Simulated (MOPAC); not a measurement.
# CH3BrGaO (SMILES C[O][Ga][Br]): PM7-

Aim: the adiabatic ionisation energy of CH3BrGaO at PM7-, from 2 runs. 

The calculation is run with MOPAC 23.2.5.

19 further runs of the same task are left out: 19 set aside as unsound or not needed.

## 1. The structure to begin with

The species is CH3BrGaO (7 atoms), meant as a doublet with charge 0. As SMILES, `C[O][Ga][Br]`. All atoms were displaced at random from a relaxed shape. The run starts from this shape.

Bond lengths: C1–O2 1.423 Å, O2–Ga3 1.784 Å, Ga3–Br4 2.306 Å, C1–H5 1.108 Å, C1–H6 1.073 Å, C1–H7 1.094 Å. Angles: C1–O2–Ga3 127.5°, O2–Ga3–Br4 115.2°, O2–C1–H5 107.4°, O2–C1–H6 111.8°, O2–C1–H7 113.2°, H5–C1–H6 106.8°, H5–C1–H7 107.4°, H6–C1–H7 109.9°.

## 2. A structure relaxation at PM7-

Contents of ch3brgao.mop:

```
PM7- DOUBLET CYCLES=300 GRADIENTS EF DISP BONDS GNORM=0.05 AUX(PRECISION=6) THREADS=1
CH3BrGaO charge 0

C      0.608402     0.897303     0.270806
O     -0.383439     0.033428    -0.273200
Ga    -0.537305    -1.727957    -0.034218
Br    -2.312525    -2.716193    -1.125035
H      0.488547     1.886877    -0.214042
H      0.470565     1.049925     1.324222
H      1.630151     0.557768     0.074640
```

Started as:

```
$ mopac ch3brgao.mop
```

ch3brgao.out:

```text
MOPAC v23.2.5
PM7- CALCULATION RESULTS
[...]
 *  GNORM      - EXIT WHEN GRADIENT NORM DROPS BELOW 0.050
[...]
           Empirical Formula: C H3 O Ga Br  =     7 atoms
      MOLECULAR POINT GROUP   :   C1
[...]
 CYCLE:     1 TIME:   0.008 TIME LEFT:  2.00D  GRAD.:    58.675 HEAT: -33.25729
[...]
 CYCLE:    47 TIME:   0.000 TIME LEFT:  2.00D  GRAD.:     0.031 HEAT: -34.95735
[...]
     SCF FIELD WAS ACHIEVED
[...]
                              SUM =        -34.95735 KCAL/MOL = FINAL HEAT OF FORMATION
          TOTAL ENERGY            =       -740.69807 EV
          ELECTRONIC ENERGY       =      -1831.27592 EV
          CORE-CORE REPULSION     =       1090.57786 EV
          COSMO AREA              =        125.79 SQUARE ANGSTROMS
          COSMO VOLUME            =        110.83 CUBIC ANGSTROMS
          GRADIENT NORM           =          0.03083          =       0.01165 PER ATOM
          IONIZATION POTENTIAL    =          8.740329 EV
          ALPHA SOMO LUMO (EV)    =         -8.740  0.526
          BETA  SOMO LUMO (EV)    =        -10.489 -1.771
          NO. OF ALPHA ELECTRONS  =         12
          NO. OF BETA  ELECTRONS  =         11
          MOLECULAR WEIGHT        =        180.6731         POINT GROUP:  Cs
[...]
                             CARTESIAN COORDINATES
   1    C        0.617094998     0.894806857     0.262016572
   2    O       -0.337565988     0.054978321    -0.282172883
   3   Ga       -0.566552103    -1.714421939    -0.010712359
   4   Br       -2.303675754    -2.727282770    -1.135687672
   5    H        0.395000175     1.882855663    -0.173887603
   6    H        0.519490553     0.940908009     1.353572772
   7    H        1.626479464     0.579719103    -0.029443063
           Empirical Formula: C H3 O Ga Br  =     7 atoms
      MOLECULAR POINT GROUP   :   Cs
[...]
              NET ATOMIC CHARGES AND DIPOLE CONTRIBUTIONS
  ATOM NO.   TYPE          CHARGE      No. of ELECS.   s-Pop       p-Pop       d-Pop
    1          C          -0.086760        4.0868     1.06906     3.01770
    2          O          -0.674531        6.6745     1.81091     4.86362
    3         Ga           0.638938        2.3611     1.48160     0.87946
    4         Br          -0.227217        7.2272     1.94853     5.27721     0.00148
    5          H           0.135989        0.8640     0.86401
    6          H           0.106851        0.8931     0.89315
    7          H           0.106731        0.8933     0.89327
 DIPOLE           X         Y         Z       TOTAL
 POINT-CHG.     2.970    -0.826     2.578     4.019
 HYBRID        -0.463     1.112    -0.654     1.370
 SUM            2.507     0.285     1.923     3.173
[...]
                    (S**2)  =    0.766766
[...]
 * JOB ENDED NORMALLY *
[...]
```

Wall time 0.26 s (1 thread of Arm Neoverse N1, shared host).

Steps, from the record of the run:

| step | energy from the first frame kept (eV) | largest force (eV/Å) |
| --- | --- | --- |
| 0 | 0.0000 | 2.1076 |
| 2 | -0.0625 | 0.5123 |
| 4 | -0.0697 | 0.1730 |
| 6 | -0.0719 | 0.0418 |
| 8 | -0.0722 | 0.0317 |
| 10 | -0.0723 | 0.0171 |
| 12 | -0.0727 | 0.0588 |
| 14 | -0.0730 | 0.0272 |
| 16 | -0.0731 | 0.0256 |
| 18 | -0.0734 | 0.0330 |
| 20 | -0.0735 | 0.0051 |
| 22 | -0.0735 | 0.0045 |
| 24 | -0.0735 | 0.0066 |
| 26 | -0.0736 | 0.0036 |
| 28 | -0.0736 | 0.0083 |
| 30 | -0.0736 | 0.0033 |
| 32 | -0.0736 | 0.0032 |
| 34 | -0.0736 | 0.0030 |
| 36 | -0.0736 | 0.0034 |
| 38 | -0.0736 | 0.0028 |
| 40 | -0.0736 | 0.0068 |
| 42 | -0.0737 | 0.0225 |
| 44 | -0.0737 | 0.0026 |
| 46 | -0.0737 | 0.0009 |

After the run. Bond lengths: C1–O2 1.383 Å, O2–Ga3 1.805 Å, Ga3–Br4 2.304 Å, C1–H5 1.103 Å, C1–H6 1.097 Å, C1–H7 1.097 Å. Angles: C1–O2–Ga3 128.6°, O2–Ga3–Br4 116.9°, O2–C1–H5 104.5°, O2–C1–H6 110.8°, O2–C1–H7 110.9°, H5–C1–H6 109.7°, H5–C1–H7 109.7°, H6–C1–H7 111.0°.

## 3. The singlet cation: a structure relaxation at PM7-

Contents of job.mop:

```
PM7- GNORM=0.05 CHARGE=1 CYCLES=300 DISP THREADS=1 AUX(PRECISION=6)
CH3BrGaO

C      0.617095 1     0.894807 1     0.262017 1
O     -0.337566 1     0.054978 1    -0.282173 1
Ga    -0.566552 1    -1.714422 1    -0.010712 1
Br    -2.303676 1    -2.727283 1    -1.135688 1
H      0.395000 1     1.882856 1    -0.173888 1
H      0.519491 1     0.940908 1     1.353573 1
H      1.626479 1     0.579719 1    -0.029443 1
```

Started as:

```
$ mopac job.mop
```

job.out:

```text
MOPAC v23.2.5
PM7- CALCULATION RESULTS
[...]
 *  GNORM      - EXIT WHEN GRADIENT NORM DROPS BELOW 0.050
[...]
           Empirical Formula: C H3 O Ga Br  =     7 atoms
      MOLECULAR POINT GROUP   :   Cs
[...]
 CYCLE:     1 TIME:   0.008 TIME LEFT:  2.00D  GRAD.:    73.560 HEAT:  158.1863
[...]
 CYCLE:    44 TIME:   0.000 TIME LEFT:  2.00D  GRAD.:     0.038 HEAT:  144.9597
[...]
     SCF FIELD WAS ACHIEVED
[...]
                              SUM =        144.95966 KCAL/MOL = FINAL HEAT OF FORMATION
          TOTAL ENERGY            =       -732.89613 EV
          ELECTRONIC ENERGY       =      -1809.64458 EV
          CORE-CORE REPULSION     =       1076.74846 EV
          COSMO AREA              =        124.50 SQUARE ANGSTROMS
          COSMO VOLUME            =        108.72 CUBIC ANGSTROMS
          GRADIENT NORM           =          0.03830          =       0.01448 PER ATOM
          IONIZATION POTENTIAL    =         15.912133 EV
          HOMO LUMO ENERGIES (EV) =        -15.912 -6.790
          NO. OF FILLED LEVELS    =         11
          MOLECULAR WEIGHT        =        180.6731         POINT GROUP:  Cs
[...]
                             CARTESIAN COORDINATES
   1    C        0.818533588     0.704105072     0.512033559
   2    O       -0.216387722     0.317720815    -0.362602682
   3   Ga       -0.964874956    -1.284659115    -0.452347121
   4   Br       -2.137916293    -3.077269523    -0.890387629
   5    H        0.963107722     1.766197661     0.213921825
   6    H        0.499418174     0.652967451     1.559485208
   7    H        1.737602789     0.137273233     0.323603060
           Empirical Formula: C H3 O Ga Br  =     7 atoms
      MOLECULAR POINT GROUP   :   Cs
[...]
              NET ATOMIC CHARGES AND DIPOLE CONTRIBUTIONS
  ATOM NO.   TYPE          CHARGE      No. of ELECS.   s-Pop       p-Pop       d-Pop
    1          C          -0.128094        4.1281     1.09225     3.03585
    2          O          -0.494220        6.4942     1.83007     4.66415
    3         Ga           0.902307        2.0977     1.24193     0.85576
    4         Br           0.239297        6.7607     1.92555     4.83288     0.00227
    5          H           0.192815        0.8072     0.80719
    6          H           0.144060        0.8559     0.85594
    7          H           0.143835        0.8562     0.85616
 DIPOLE           X         Y         Z       TOTAL
 POINT-CHG.     1.884     0.380     1.727     2.584
 HYBRID         0.272     0.741    -0.032     0.790
 SUM            2.156     1.122     1.695     2.963
[...]
 * JOB ENDED NORMALLY *
[...]
```

Run time: 0.22 s. Hardware: 1 thread of Arm Neoverse N1, shared host.

Step by step:

| step | energy from the first frame kept (eV) | largest force (eV/Å) |
| --- | --- | --- |
| 0 | 0.0000 | 2.2790 |
| 2 | -0.2157 | 1.0128 |
| 4 | -0.2728 | 0.9219 |
| 6 | -0.3266 | 0.6689 |
| 8 | -0.4130 | 0.6316 |
| 10 | -0.4541 | 0.3149 |
| 12 | -0.4765 | 0.2068 |
| 14 | -0.5089 | 0.3180 |
| 16 | -0.5418 | 0.2571 |
| 18 | -0.5536 | 0.2919 |
| 20 | -0.5605 | 0.1116 |
| 22 | -0.5638 | 0.1025 |
| 24 | -0.5675 | 0.1689 |
| 26 | -0.5686 | 0.0491 |
| 28 | -0.5688 | 0.0288 |
| 30 | -0.5692 | 0.0439 |
| 32 | -0.5707 | 0.0973 |
| 34 | -0.5718 | 0.1260 |
| 36 | -0.5733 | 0.0244 |
| 38 | -0.5735 | 0.0257 |
| 40 | -0.5736 | 0.0122 |
| 42 | -0.5736 | 0.0029 |
| 43 | -0.5736 | 0.0010 |

After the run. Bond lengths: C1–O2 1.409 Å, O2–Ga3 1.771 Å, Ga3–Br4 2.187 Å, C1–H5 1.113 Å, C1–H6 1.096 Å, C1–H7 1.096 Å. Angles: C1–O2–Ga3 126.2°, O2–Ga3–Br4 168.2°, O2–C1–H5 101.0°, O2–C1–H6 111.5°, O2–C1–H7 111.6°, H5–C1–H6 109.8°, H5–C1–H7 109.8°, H6–C1–H7 112.6°.

## 4. Results

At PM7-:

| quantity | value |
| --- | --- |
| run 1, PM7-: total energy at the end | -27.22015 Eh |
| run 1, PM7-: dipole moment | 3.17 D |
| run 1, PM7-: HOMO energy (over α and β) | -8.74 eV |
| run 1, PM7-: LUMO energy (over α and β) | -1.77 eV |
| run 1, PM7-: heat of formation | -35.0 kcal/mol |
| run 1, PM7-: ⟨S²⟩ | 0.767 |
| singlet cation: total energy at the end | -26.93344 Eh |
| singlet cation: HOMO energy | -15.91 eV |
| singlet cation: LUMO energy | -6.79 eV |
| singlet cation: HOMO–LUMO gap | 9.12 eV |
| singlet cation: heat of formation | 145.0 kcal/mol |
| adiabatic ionisation energy (to the singlet cation, no zero-point term) | 7.802 eV |

The adiabatic ionisation energy (to the singlet cation, no zero-point term) is 7.80 eV (180 kcal/mol). The optimisation (run 1, PM7-) took 46 steps and changed the energy by -0.074 eV. The optimisation (singlet cation) took 43 steps and changed the energy by -0.574 eV.
